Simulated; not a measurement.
Below is the output of a Python script on the Python package of the program (0.2.0) that makes harmonic frequencies at the relaxed geometry of CH4FOSi, SMILES [CH2][SiH](O)F. Write a script that gives it. Use (for the species named): PBE, cc-pVDZ basis, multiplicity 2.

```tsv
atom	x (Å)	y (Å)	z (Å)
C	-1.1778	0.4352	0.1956
Si	0.2816	-0.2889	-0.4142
O	1.1649	-0.8849	0.8144
F	1.2396	0.8668	-1.1115
H	-1.4993	1.4513	-0.1988
H	-1.8437	-0.0308	0.8947
H	0.0207	-1.3563	-1.3832
H	1.9062	-0.2496	1.1472
```

```console
$ python freq_ch4fosi.py
INFO:run:pair        before    after (A)
C0-Si1       1.7395   1.8526
C0-H4        1.1364   1.1034
C0-H5        1.0721   1.1038
Si1-O2       1.6263   1.6913
Si1-F3       1.6552   1.6634
Si1-H6       1.4651   1.4986
O2-H7        1.0314   0.9770
INFO:run:mode  1      98.6 1/cm    12.23 meV
INFO:run:mode  2     207.8 1/cm    25.76 meV
INFO:run:mode  3     249.6 1/cm    30.94 meV
INFO:run:mode  4     309.0 1/cm    38.31 meV
INFO:run:mode  5     325.4 1/cm    40.34 meV
INFO:run:mode  6     550.7 1/cm    68.28 meV
INFO:run:mode  7     656.0 1/cm    81.33 meV
INFO:run:mode  8     713.4 1/cm    88.45 meV
INFO:run:mode  9     753.0 1/cm    93.36 meV
INFO:run:mode 10     788.4 1/cm    97.75 meV
INFO:run:mode 11     843.8 1/cm   104.62 meV
INFO:run:mode 12     898.3 1/cm   111.38 meV
INFO:run:mode 13     906.0 1/cm   112.34 meV
INFO:run:mode 14    1310.1 1/cm   162.43 meV
INFO:run:mode 15    2195.8 1/cm   272.25 meV
INFO:run:mode 16    3063.3 1/cm   379.81 meV
INFO:run:mode 17    3169.1 1/cm   392.92 meV
INFO:run:mode 18    3701.3 1/cm   458.91 meV
imaginary modes: 0  zero-point energy: 1.2857 eV
INFO:run:T (K)   F_vib (eV)   S_vib (meV/K)   C_vib (meV/K)
INFO:run: 100.0      1.2824        0.1027          0.1901
INFO:run: 200.0      1.2620        0.3102          0.4321
INFO:run: 300.0      1.2201        0.5273          0.6456
INFO:run: 400.0      1.1568        0.7362          0.8049
INFO:run: 500.0      1.0734        0.9286          0.9178
```

One script that gives this output:

`freq_ch4fosi.py`
```python
"""Vibrations and zero-point energy of CH4FOSi."""

import itertools
import logging
import sys

import dft as az
from ase.data import atomic_numbers, covalent_radii
import numpy as np

logging.basicConfig(stream=sys.stdout, format="%(levelname)s:%(name)s:%(message)s")
log = logging.getLogger("run")
log.setLevel(logging.INFO)


def main() -> None:
    ch4fosi = (
        az.Crystal.molecule()
        .atom("C", (-1.1778, 0.4352, 0.1956))
        .atom("Si", (0.2816, -0.2889, -0.4142))
        .atom("O", (1.1649, -0.8849, 0.8144))
        .atom("F", (1.2396, 0.8668, -1.1115))
        .atom("H", (-1.4993, 1.4513, -0.1988))
        .atom("H", (-1.8437, -0.0308, 0.8947))
        .atom("H", (0.0207, -1.3563, -1.3832))
        .atom("H", (1.9062, -0.2496, 1.1472))
    )

    setup = (
        ch4fosi.calculation()
        .basis(gaussian="cc-pVDZ")
        .functional("PBE")
        .spin("collinear", total=1)
        .accuracy("medium")
    )
    symbols = [site.symbol for site in ch4fosi.cartesian_sites]
    start = np.array([site.position_ang for site in ch4fosi.cartesian_sites], dtype=float)
    report = setup.relax(force_tolerance=0.003).run(threads=1).report
    end = np.array(report["positions_ang"])

    # pairs closer than 1.2 times the sum of covalent radii, before or after
    radius = [covalent_radii[atomic_numbers[s]] for s in symbols]
    span = lambda where, i, j: np.linalg.norm(where[i] - where[j])
    bonded = [(i, j) for i, j in itertools.combinations(range(len(symbols)), 2) if min(span(start, i, j), span(end, i, j)) < 1.2 * (radius[i] + radius[j])]
    log.info("pair        before    after (A)")
    for i, j in bonded:
        print(f"{symbols[i]}{i}-{symbols[j]}{j}".ljust(10), f"{span(start, i, j):8.4f} {span(end, i, j):8.4f}")

    # frequencies need a stationary point, so they are taken at the relaxed geometry
    minimum = az.Crystal.molecule()
    for symbol, place in zip(symbols, end):
        minimum = minimum.atom(symbol, place.tolist())
    vibrating = (
        minimum.calculation()
        .basis(gaussian="cc-pVDZ")
        .functional("PBE")
        .spin("collinear", total=1)
        .accuracy("medium")
        .phonons(temperatures=(100, 500, 100))
    )
    vib = vibrating.run(threads=1).report["vibrations"]
    sums = vib["harmonic_sums"]
    modes = [m["omega_inv_cm"] for m in sums["modes_at_gamma"] if m["rigid_motion"] == "no"]
    for number, w in enumerate(modes, start=1):
        log.info(f"mode {number:2d} {w:9.1f} 1/cm {w / 8065.544 * 1000:8.2f} meV")
    print("imaginary modes:", sum(w < 0 for w in modes), " zero-point energy:", round(sums["zero_point_energy_ev"], 4), "eV")
    log.info("T (K)   F_vib (eV)   S_vib (meV/K)   C_vib (meV/K)")
    for row in zip(sums["temperatures_k"], sums["vibrational_free_energy_ev"], vib["entropy_ev_per_k"], vib["heat_capacity_ev_per_k"]):
        log.info(f"{row[0]:6.1f} {row[1]:11.4f} {1000 * row[2]:13.4f} {1000 * row[3]:15.4f}")


if __name__ == "__main__":
    main()
```

These settings explore the input space; basis and method may be short of convergence. The frequencies are harmonic and unscaled, in a modest basis. The run takes the species as open-shell (spin multiplicity 2), which needn't be its ground state. Finished in 2.6 min on 1 thread of Arm Neoverse V1, on a shared host, peak memory 0.24 GiB.
